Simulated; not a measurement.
# ZrNb3N: one candidate of a structure search, part 4 of 4

Where does this trial cell of ZrNb3N go when cell and atoms are let free?

DFT PBE, scalar-relativistic, plane waves, PAW. Earlier steps stand in the parts before.

## Step 5: Variant: occupations.method tetrahedron_uncorrected, width left out

Input file input.yaml:

```yaml
crystal:
  lattice:
    - [2.3729431679, -5.1740074938, 0.0]
    - [2.3729431679, 5.1740074938, 0.0]
    - [0.0, 0.0, 4.0682762913]
  atoms:
    - { symbol: Zr, position: [0.0, 0.0, 0.0] }
    - { symbol: Nb, position: [0.0, 0.5, 0.0] }
    - { symbol: Nb, position: [0.5, 0.0, 0.0] }
    - { symbol: Nb, position: [0.5, 0.5, 0.5] }
    - { symbol: "N", position: [0.0, 0.0, 0.5] }
basis:
  ecutwfc: 420
kpoints:
  mp_grid: { grid: [10, 10, 10] }
hamiltonian:
  xc: pbe
scf:
  occupations: { method: tetrahedron_uncorrected }
output:
  forces: true
  eigenvalues: true
  stress: true
```

Started as:

```console
dft run input.yaml --threads 1 --pin off --max-ram 2560MiB --backend cpu --events-out ev --progress --plain --runs-dir out
```

Output, cut to the lines that bear on the results:

```text
Warning: RAYON_NUM_THREADS=1 ignored (pool sized by the plan → 1); use --threads N
[...]
Pseudopotentials: kind: paw
Pseudopotential: Zr, paw, valence charge 12, recommended cutoff 420 eV (normal), Zr.paw
Pseudopotential: Nb, paw, valence charge 13, recommended cutoff 420 eV (normal), Nb.paw
Pseudopotential: N, paw, valence charge 5, recommended cutoff 420 eV (normal), N.paw
Functional definition: PBE
[...]
Crystal: 5 atoms, lattice volume = 99.898 Å³
[...]
  atom   2  Nb    -0.00000000    -0.00000000     0.00000000
  atom   3  Nb     0.00000000     0.00000000     0.00000000
  atom   4  Nb     0.00000000     0.00000000     0.00000000
  atom   5  N     -0.00000000    -0.00000000     0.00000000
[...]
--- Stress (GPa, compression-positive) ---
       -0.025685      -0.000000       0.000000
       -0.000000      -0.034695       0.000000
        0.000000       0.000000      -0.013695
  P = ⅓ Tr σ = -0.0247 GPa (-0.247 kbar)
--- Band table (eV; the first three rows and the last of 186) ---
[...]
```

Run time: 13 s. Hardware: 1 thread of AMD EPYC 9R45 (Zen 5), shared host; peak memory 0.72 GiB.

| run | ending | energy change | pressure (GPa) | gap (eV) | force (eV/Å) | cycles | time |
| --- | --- | --- | --- | --- | --- | --- | --- |
| step 4 | converged | 0 | 0.0 | 0.00 | 0.00 | - | 79 s |
| variant | converged | +4.0 meV/atom (σ→0) | 0.0 | 0.00 | 0.00 | 9 | 13 s |

Changing the smearing moves the energy by +4.0 meV/atom (σ→0 values).

## Step 6: Results

This closing draws on all 4 parts. Changes of volume or cell count from the first structure of part 1.

| quantity | value |
| --- | --- |
| symmetry at the end (tolerance 0.05 Å) | space group Cmmm (No. 65) |
| conventional cell | a = 4.746 Å, b = 10.348 Å, c = 4.068 Å, α = 90.00°, β = 90.00°, γ = 90.00° |
| volume | 19.98 Å³/atom |
| energy over the elements (uncorrected; H, N, O, F and Cl as molecules) | +0.80 eV/atom |
| gap on the mesh | none (metal) |

The space group Cmmm (No. 65) is kept, and the volume per atom grows by 35.0 % from the first guess. The formation energy is positive, so the separate elements lie lower. No finished test with a distortion of lower symmetry is shown, so the end may be a saddle point. Other magnetic orders were not searched.
